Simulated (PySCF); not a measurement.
# C3H7FOSi: core binding energies at several levels of theory

How much do the core binding energies of C3H7FOSi (`C[Si@@H]1OC[C@H]1F`) depend on the level of theory, and what does each level cost?

Programs: PySCF 2.14.0, with density-fitted response routines of our own. Each step states its level of theory. These are calculated values for one molecule in the gas phase, unless marked as measured. Atoms are numbered from 0 throughout.

## 1. Starting geometry

13 atoms, charge 0, multiplicity 1; geometry from: PBE0-D3(BJ)/def2-SVP.

Bonds of the start (Å): C0–Si1 1.86, Si1–O2 1.70, O2–C3 1.43, C3–C4 1.54, C4–F5 1.37, C4–Si1 1.91, C0–H6 1.10, C0–H7 1.10, C0–H8 1.10, Si1–H9 1.49, C3–H10 1.10, C3–H11 1.10, C4–H12 1.10.

## 2. Core-electron binding energies: SCAN, X2C

The job: settings as JSON, then the geometry in Å.

```
{"job": {"kind": "xps"}, "charge": 0, "multiplicity": 1}
C      1.941078     0.203815     1.093671
Si     0.711739    -0.580670    -0.062511
O      0.239339     0.430527    -1.342389
C     -1.161330     0.335567    -1.054401
C     -1.166815    -0.462482     0.265154
F     -1.911586    -1.616140     0.212144
H      1.563936     1.161125     1.483015
H      2.166430    -0.461328     1.941851
H      2.885188     0.399651     0.560322
H      1.172213    -1.934159    -0.492773
H     -1.701429    -0.232271    -1.832705
H     -1.603087     1.344226    -0.983266
H     -1.501684     0.132878     1.131242
```

Method: delta-SCF UKS SCAN, pcX-2 on the ionised atom, pcseg-1 elsewhere, spin-free X2C.

Command:

```console
> OMP_NUM_THREADS=1 python probes_run.py task.json out
```

The driver reads the jobs from task.json and runs them one after another.

The log of the run:

```text
ground state, core basis on atom 0 (C), 154 functions
  cycle   1  E = -583.53154532  |g| = 7.97e-01
  cycle   2  E = -583.22044292  |g| = 1.48e+00
  cycle   3  E = -583.64837785  |g| = 2.16e-01
  cycle   4  E = -583.65780324  |g| = 6.56e-02
  cycle   5  E = -583.65863192  |g| = 1.90e-02
  cycle   6  E = -583.65868720  |g| = 8.41e-03
  cycle   7  E = -583.65870243  |g| = 1.04e-03
  cycle   8  E = -583.65870275  |g| = 5.79e-04
  cycle   9  E = -583.65870279  |g| = 1.34e-04
  E(ground) = -583.69765394 Eh
hole in C 1s of atom 0
  cycle   1  E = -572.41340468  |g| = 1.50e+00
  cycle   2  E = -571.79937513  |g| = 1.76e+00
  cycle   3  E = -572.92084107  |g| = 3.70e-01
  cycle   4  E = -572.94974039  |g| = 2.71e-01
  cycle   5  E = -572.97788906  |g| = 7.03e-02
  cycle   6  E = -572.97937692  |g| = 3.04e-02
  cycle   7  E = -572.97977685  |g| = 5.97e-03
  cycle   8  E = -572.97979300  |g| = 3.42e-03
  cycle   9  E = -572.97979672  |g| = 1.22e-03
  cycle  10  E = -572.97979797  |g| = 5.19e-04
  cycle  11  E = -572.97979834  |g| = 1.36e-04
  E(ion) = -573.01781142 Eh   <S^2> = 0.7671   hole on atom = 1.000   binding energy = 290.613 eV
ground state, core basis on atom 1 (Si), 165 functions
  cycle   1  E = -583.76168977  |g| = 2.88e-01
  cycle   2  E = -583.76173433  |g| = 4.39e-02
  cycle   3  E = -583.76167892  |g| = 3.98e-02
  cycle   4  E = -583.76196714  |g| = 1.12e-02
  cycle   5  E = -583.76198827  |g| = 1.82e-03
  cycle   6  E = -583.76199048  |g| = 3.52e-04
  E(ground) = -583.75967539 Eh
hole in Si 1s of atom 1
  cycle   1  E = -514.81634451  |g| = 4.35e+00
  cycle   2  E = -514.75361996  |g| = 2.26e+00
  cycle   3  E = -515.33194191  |g| = 1.04e+00
  cycle   4  E = -515.80112819  |g| = 4.45e-01
  cycle   5  E = -515.85399347  |g| = 2.08e-01
  cycle   6  E = -515.87269492  |g| = 5.05e-02
  cycle   7  E = -515.87336650  |g| = 2.94e-02
  cycle   8  E = -515.87364391  |g| = 7.44e-03
  cycle   9  E = -515.87366580  |g| = 2.62e-03
  cycle  10  E = -515.87366950  |g| = 4.94e-04
  E(ion) = -515.87902246 Eh   <S^2> = 0.7524   hole on atom = 1.000   binding energy = 1847.127 eV
hole in Si 2p of atom 1
  cycle   1  E = -579.47627685  |g| = 1.24e+00
  cycle   2  E = -579.23786075  |g| = 1.24e+00
  cycle   3  E = -579.71837435  |g| = 4.25e-01
  cycle   4  E = -579.79006596  |g| = 1.63e-01
  cycle   5  E = -579.79745095  |g| = 7.06e-02
  cycle   6  E = -579.79960380  |g| = 2.34e-02
  cycle   7  E = -579.79979776  |g| = 6.73e-03
  cycle   8  E = -579.79980896  |g| = 3.33e-03
  cycle   9  E = -579.79981325  |g| = 4.81e-04
  E(ion) = -579.80852414 Eh   <S^2> = 0.7522   hole on atom = 1.003   binding energy = 107.516 eV
  2p3/2 = 107.265 eV   2p1/2 = 107.891 eV
ground state, core basis on atom 2 (O), 154 functions
  cycle   1  E = -583.69177508  |g| = 1.00e-01
  cycle   2  E = -583.69107833  |g| = 7.53e-02
  cycle   3  E = -583.69142494  |g| = 6.43e-02
  cycle   4  E = -583.69213966  |g| = 7.72e-03
  cycle   5  E = -583.69215636  |g| = 9.94e-04
  cycle   6  E = -583.69215487  |g| = 3.66e-04
  E(ground) = -583.72832082 Eh
hole in O 1s of atom 2
  cycle   1  E = -563.09868945  |g| = 2.23e+00
  cycle   2  E = -562.42120310  |g| = 2.33e+00
  cycle   3  E = -563.84623666  |g| = 4.97e-01
  cycle   4  E = -563.90033940  |g| = 2.85e-01
  cycle   5  E = -563.92930596  |g| = 8.40e-02
  cycle   6  E = -563.93120343  |g| = 2.93e-02
  cycle   7  E = -563.93157944  |g| = 5.81e-03
  cycle   8  E = -563.93159325  |g| = 1.51e-03
  cycle   9  E = -563.93159512  |g| = 7.72e-04
  cycle  10  E = -563.93159569  |g| = 2.63e-04
  E(ion) = -563.96864097 Eh   <S^2> = 0.7632   hole on atom = 1.000   binding energy = 537.688 eV
ground state, core basis on atom 3 (C), 154 functions
  cycle   1  E = -583.66214712  |g| = 9.91e-02
  cycle   2  E = -583.65841444  |g| = 1.62e-01
  cycle   3  E = -583.66328251  |g| = 2.12e-02
  cycle   4  E = -583.66336615  |g| = 4.93e-03
  cycle   5  E = -583.66337220  |g| = 1.14e-03
  cycle   6  E = -583.66337270  |g| = 2.19e-04
  E(ground) = -583.70180163 Eh
hole in C 1s of atom 3
  cycle   1  E = -572.35952531  |g| = 1.51e+00
  cycle   2  E = -570.81557800  |g| = 2.27e+00
  cycle   3  E = -572.81558876  |g| = 4.87e-01
  cycle   4  E = -572.87636514  |g| = 3.41e-01
  cycle   5  E = -572.91683216  |g| = 1.08e-01
  cycle   6  E = -572.92063180  |g| = 3.24e-02
  cycle   7  E = -572.92113143  |g| = 1.18e-02
  cycle   8  E = -572.92121601  |g| = 6.26e-03
  cycle   9  E = -572.92124103  |g| = 3.85e-03
  cycle  10  E = -572.92125225  |g| = 1.88e-03
  cycle  11  E = -572.92125587  |g| = 6.10e-04
  cycle  12  E = -572.92125611  |g| = 1.85e-04
  E(ion) = -572.95872256 Eh   <S^2> = 0.7760   hole on atom = 1.000   binding energy = 292.334 eV
ground state, core basis on atom 4 (C), 154 functions
  cycle   1  E = -583.66545599  |g| = 6.03e-02
  cycle   2  E = -583.66536184  |g| = 3.32e-02
  cycle   3  E = -583.66540920  |g| = 3.04e-02
  cycle   4  E = -583.66557652  |g| = 5.23e-03
  cycle   5  E = -583.66558271  |g| = 1.05e-03
  cycle   6  E = -583.66558314  |g| = 3.19e-04
  E(ground) = -583.70369992 Eh
hole in C 1s of atom 4
  cycle   1  E = -572.35091870  |g| = 1.51e+00
  cycle   2  E = -569.09821693  |g| = 2.79e+00
  cycle   3  E = -572.48316602  |g| = 1.04e+00
  cycle   4  E = -572.84340217  |g| = 4.56e-01
  cycle   5  E = -572.91416965  |g| = 1.39e-01
  cycle   6  E = -572.91963143  |g| = 5.41e-02
  cycle   7  E = -572.92076603  |g| = 1.55e-02
  cycle   8  E = -572.92084046  |g| = 8.32e-03
  cycle   9  E = -572.92087644  |g| = 2.22e-03
  cycle  10  E = -572.92088079  |g| = 1.25e-03
  cycle  11  E = -572.92088188  |g| = 5.21e-04
  cycle  12  E = -572.92088147  |g| = 2.24e-04
  E(ion) = -572.95949110 Eh   <S^2> = 0.7738   hole on atom = 1.000   binding energy = 292.365 eV
ground state, core basis on atom 5 (F), 154 functions
  cycle   1  E = -583.70490010  |g| = 1.18e-01
  cycle   2  E = -583.70442465  |g| = 7.04e-02
  cycle   3  E = -583.70449830  |g| = 6.74e-02
  cycle   4  E = -583.70512054  |g| = 3.96e-03
  cycle   5  E = -583.70512463  |g| = 6.61e-04
  cycle   6  E = -583.70512602  |g| = 3.08e-04
  E(ground) = -583.74560880 Eh
hole in F 1s of atom 5
  cycle   1  E = -557.36309817  |g| = 2.58e+00
  cycle   2  E = -555.96232238  |g| = 2.62e+00
  cycle   3  E = -557.52530532  |g| = 1.22e+00
  cycle   4  E = -558.19204674  |g| = 4.28e-01
  cycle   5  E = -558.23589857  |g| = 2.20e-01
  cycle   6  E = -558.25424566  |g| = 5.83e-02
  cycle   7  E = -558.25573962  |g| = 7.90e-03
  cycle   8  E = -558.25576564  |g| = 3.99e-03
  cycle   9  E = -558.25577597  |g| = 9.71e-04
  cycle  10  E = -558.25577563  |g| = 3.39e-04
  E(ion) = -558.30230675 Eh   <S^2> = 0.7573   hole on atom = 1.000   binding energy = 692.348 eV
```

Run time: 61 s. Hardware: 1 thread of Arm Neoverse V1, shared host; peak memory 0.55 GiB.

Binding energies by hole, beside the orbital energy of the ground state; the difference holds orbital relaxation and, for a density functional, its self-interaction error:

| hole | stands for | environment | ΔSCF (eV; 2p as the shell's mean) | −ε (eV) | ⟨S²⟩ |
| --- | --- | --- | --- | --- | --- |
| C1s on C0 | C0 | methyl carbon bonded to Si | 290.61 | 273.6 | 0.767 |
| Si1s on Si1 | Si1 | silicon bonded to 2 C, O, H, in a 4-membered ring | 1847.13 | 1793.9 | 0.752 |
| Si2p on Si1 | Si1 | silicon bonded to 2 C, O, H, in a 4-membered ring | 107.47 | 96.7 | 0.752 |
| O1s on O2 | O2 | oxygen bonded to C, Si, in a 4-membered ring | 537.69 | 516.4 | 0.763 |
| C1s on C3 | C3 | sp3 CH2 bonded to O | 292.33 | 275.2 | 0.776 |
| C1s on C4 | C4 | sp3 CH bonded to F and Si | 292.36 | 275.5 | 0.774 |
| F1s on F5 | F5 | fluorine on an sp3 carbon | 692.35 | 666.4 | 0.757 |

With the spin-orbit splitting: Si1 2p3/2 107.27, 2p1/2 107.89 eV. The table gives each 2p level as the mean over the whole 2p shell (two parts 2p3/2, one part 2p1/2), which differs a little from the single hole in the log.

## 3. X-ray photoelectron lines: B3LYP, X2C

The job, as its differences from that of step 2:

```diff
@@ -1,2 +1,2 @@
-{"job": {"kind": "xps"}, "charge": 0, "multiplicity": 1}
+{"job": {"kind": "xps", "xc": "B3LYP"}, "charge": 0, "multiplicity": 1}
 C      1.941078     0.203815     1.093671
```

Method: delta-SCF UKS B3LYP, pcX-2 on the ionised atom, pcseg-1 elsewhere, spin-free X2C.

The log of the run:

```text
ground state, core basis on atom 0 (C), 154 functions
  cycle   1  E = -583.67059231  |g| = 8.09e-01
  cycle   2  E = -583.42408782  |g| = 1.39e+00
  cycle   3  E = -583.79285554  |g| = 1.51e-01
  cycle   4  E = -583.79706989  |g| = 5.77e-02
  cycle   5  E = -583.79772055  |g| = 1.24e-02
  cycle   6  E = -583.79774416  |g| = 5.16e-03
  cycle   7  E = -583.79774985  |g| = 4.45e-04
  E(ground) = -583.79827378 Eh
hole in C 1s of atom 0
  cycle   1  E = -572.55598509  |g| = 1.51e+00
  cycle   2  E = -572.10256213  |g| = 1.68e+00
  cycle   3  E = -573.08200399  |g| = 2.78e-01
  cycle   4  E = -573.10387906  |g| = 1.61e-01
  cycle   5  E = -573.11390132  |g| = 3.71e-02
  cycle   6  E = -573.11435807  |g| = 1.37e-02
  cycle   7  E = -573.11444386  |g| = 1.96e-03
  cycle   8  E = -573.11444742  |g| = 7.42e-04
  cycle   9  E = -573.11444748  |g| = 4.69e-04
  E(ion) = -573.11493316 Eh   <S^2> = 0.7596   hole on atom = 1.000   binding energy = 290.709 eV
ground state, core basis on atom 1 (Si), 165 functions
  cycle   1  E = -583.87291879  |g| = 1.66e-01
  cycle   2  E = -583.87305107  |g| = 4.18e-02
  cycle   3  E = -583.87315490  |g| = 2.44e-02
  cycle   4  E = -583.87324919  |g| = 6.61e-03
  cycle   5  E = -583.87325790  |g| = 1.02e-03
  cycle   6  E = -583.87325696  |g| = 1.42e-04
  E(ground) = -583.87389179 Eh
hole in Si 1s of atom 1
  cycle   1  E = -514.96555544  |g| = 4.39e+00
  cycle   2  E = -515.16669103  |g| = 2.11e+00
  cycle   3  E = -515.72419111  |g| = 8.21e-01
  cycle   4  E = -515.98439010  |g| = 3.82e-01
  cycle   5  E = -516.03117783  |g| = 1.42e-01
  cycle   6  E = -516.03991613  |g| = 2.60e-02
  cycle   7  E = -516.04013333  |g| = 1.11e-02
  cycle   8  E = -516.04017308  |g| = 2.64e-03
  cycle   9  E = -516.04017628  |g| = 4.58e-04
  E(ion) = -516.04080103 Eh   <S^2> = 0.7518   hole on atom = 1.000   binding energy = 1845.832 eV
hole in Si 2p of atom 1
  cycle   1  E = -579.59527740  |g| = 1.23e+00
  cycle   2  E = -579.52003461  |g| = 1.09e+00
  cycle   3  E = -579.88068480  |g| = 3.06e-01
  cycle   4  E = -579.91591939  |g| = 1.24e-01
  cycle   5  E = -579.92059309  |g| = 4.51e-02
  cycle   6  E = -579.92148071  |g| = 1.19e-02
  cycle   7  E = -579.92153489  |g| = 1.90e-03
  cycle   8  E = -579.92153698  |g| = 9.73e-04
  cycle   9  E = -579.92153646  |g| = 2.15e-04
  E(ion) = -579.92216122 Eh   <S^2> = 0.7527   hole on atom = 1.002   binding energy = 107.532 eV
  2p3/2 = 107.280 eV   2p1/2 = 107.901 eV
ground state, core basis on atom 2 (O), 154 functions
  cycle   1  E = -583.82890250  |g| = 6.93e-02
  cycle   2  E = -583.82871715  |g| = 4.46e-02
  cycle   3  E = -583.82883951  |g| = 3.77e-02
  cycle   4  E = -583.82907836  |g| = 4.24e-03
  cycle   5  E = -583.82908283  |g| = 5.51e-04
  cycle   6  E = -583.82908233  |g| = 1.75e-04
  E(ground) = -583.82965834 Eh
hole in O 1s of atom 2
  cycle   1  E = -563.25087585  |g| = 2.24e+00
  cycle   2  E = -562.77940466  |g| = 2.25e+00
  cycle   3  E = -564.03717895  |g| = 3.59e-01
  cycle   4  E = -564.06959252  |g| = 1.42e-01
  cycle   5  E = -564.07732115  |g| = 3.92e-02
  cycle   6  E = -564.07777620  |g| = 1.16e-02
  cycle   7  E = -564.07782932  |g| = 2.37e-03
  cycle   8  E = -564.07783255  |g| = 6.29e-04
  cycle   9  E = -564.07783355  |g| = 3.08e-04
  E(ion) = -564.07838480 Eh   <S^2> = 0.7575   hole on atom = 1.000   binding energy = 537.460 eV
ground state, core basis on atom 3 (C), 154 functions
  cycle   1  E = -583.80057582  |g| = 7.27e-02
  cycle   2  E = -583.79917080  |g| = 1.07e-01
  cycle   3  E = -583.80120257  |g| = 1.36e-02
  cycle   4  E = -583.80123229  |g| = 4.96e-03
  cycle   5  E = -583.80123707  |g| = 4.86e-04
  E(ground) = -583.80167328 Eh
hole in C 1s of atom 3
  cycle   1  E = -572.50188591  |g| = 1.51e+00
  cycle   2  E = -571.72015856  |g| = 1.96e+00
  cycle   3  E = -573.00283780  |g| = 3.82e-01
  cycle   4  E = -573.03418463  |g| = 2.52e-01
  cycle   5  E = -573.05628360  |g| = 4.00e-02
  cycle   6  E = -573.05690890  |g| = 1.29e-02
  cycle   7  E = -573.05697792  |g| = 3.66e-03
  cycle   8  E = -573.05698395  |g| = 1.90e-03
  cycle   9  E = -573.05698753  |g| = 7.94e-04
  cycle  10  E = -573.05698845  |g| = 2.01e-04
  E(ion) = -573.05745858 Eh   <S^2> = 0.7623   hole on atom = 1.000   binding energy = 292.365 eV
ground state, core basis on atom 4 (C), 154 functions
  cycle   1  E = -583.80331164  |g| = 4.61e-02
  cycle   2  E = -583.80322941  |g| = 3.19e-02
  cycle   3  E = -583.80335249  |g| = 1.91e-02
  cycle   4  E = -583.80341699  |g| = 3.31e-03
  cycle   5  E = -583.80341939  |g| = 5.15e-04
  cycle   6  E = -583.80341892  |g| = 1.91e-04
  E(ground) = -583.80358412 Eh
hole in C 1s of atom 4
  cycle   1  E = -572.49385268  |g| = 1.52e+00
  cycle   2  E = -569.91783145  |g| = 2.66e+00
  cycle   3  E = -572.80713167  |g| = 7.89e-01
  cycle   4  E = -572.99730385  |g| = 4.13e-01
  cycle   5  E = -573.05507953  |g| = 8.67e-02
  cycle   6  E = -573.05761053  |g| = 2.90e-02
  cycle   7  E = -573.05801917  |g| = 6.53e-03
  cycle   8  E = -573.05803765  |g| = 3.79e-03
  cycle   9  E = -573.05804333  |g| = 1.16e-03
  cycle  10  E = -573.05804433  |g| = 5.94e-04
  cycle  11  E = -573.05804552  |g| = 1.66e-04
  E(ion) = -573.05823678 Eh   <S^2> = 0.7618   hole on atom = 1.000   binding energy = 292.396 eV
ground state, core basis on atom 5 (F), 154 functions
  cycle   1  E = -583.84908388  |g| = 8.52e-02
  cycle   2  E = -583.84874833  |g| = 6.08e-02
  cycle   3  E = -583.84909096  |g| = 3.88e-02
  cycle   4  E = -583.84931333  |g| = 1.96e-03
  cycle   5  E = -583.84931546  |g| = 6.13e-04
  cycle   6  E = -583.84931501  |g| = 1.45e-04
  E(ground) = -583.84967597 Eh
hole in F 1s of atom 5
  cycle   1  E = -557.51592493  |g| = 2.60e+00
  cycle   2  E = -557.27466254  |g| = 2.25e+00
  cycle   3  E = -558.30807850  |g| = 5.17e-01
  cycle   4  E = -558.34452744  |g| = 4.24e-01
  cycle   5  E = -558.41524009  |g| = 8.01e-02
  cycle   6  E = -558.41744383  |g| = 2.79e-02
  cycle   7  E = -558.41778685  |g| = 3.59e-03
  cycle   8  E = -558.41779350  |g| = 1.14e-03
  cycle   9  E = -558.41779471  |g| = 3.48e-04
  E(ion) = -558.41789830 Eh   <S^2> = 0.7549   hole on atom = 1.000   binding energy = 692.034 eV
```

Wall time 74 s (1 thread of Arm Neoverse V1, shared host); peak memory 0.64 GiB.

Binding energies by hole, beside the orbital energy of the ground state; the difference holds orbital relaxation and, for a density functional, its self-interaction error:

| hole | stands for | environment | ΔSCF (eV; 2p as the shell's mean) | −ε (eV) | ⟨S²⟩ |
| --- | --- | --- | --- | --- | --- |
| C1s on C0 | C0 | methyl carbon bonded to Si | 290.71 | 277.0 | 0.760 |
| Si1s on Si1 | Si1 | silicon bonded to 2 C, O, H, in a 4-membered ring | 1845.83 | 1803.4 | 0.752 |
| Si2p on Si1 | Si1 | silicon bonded to 2 C, O, H, in a 4-membered ring | 107.49 | 99.3 | 0.753 |
| O1s on O2 | O2 | oxygen bonded to C, Si, in a 4-membered ring | 537.46 | 520.6 | 0.758 |
| C1s on C3 | C3 | sp3 CH2 bonded to O | 292.36 | 278.6 | 0.762 |
| C1s on C4 | C4 | sp3 CH bonded to F and Si | 292.40 | 278.8 | 0.762 |
| F1s on F5 | F5 | fluorine on an sp3 carbon | 692.03 | 671.9 | 0.755 |

With the spin-orbit splitting: Si1 2p3/2 107.28, 2p1/2 107.90 eV. The table gives each 2p level as the mean over the whole 2p shell (two parts 2p3/2, one part 2p1/2), which differs a little from the single hole in the log.

(Continued in part 2 of 4.)
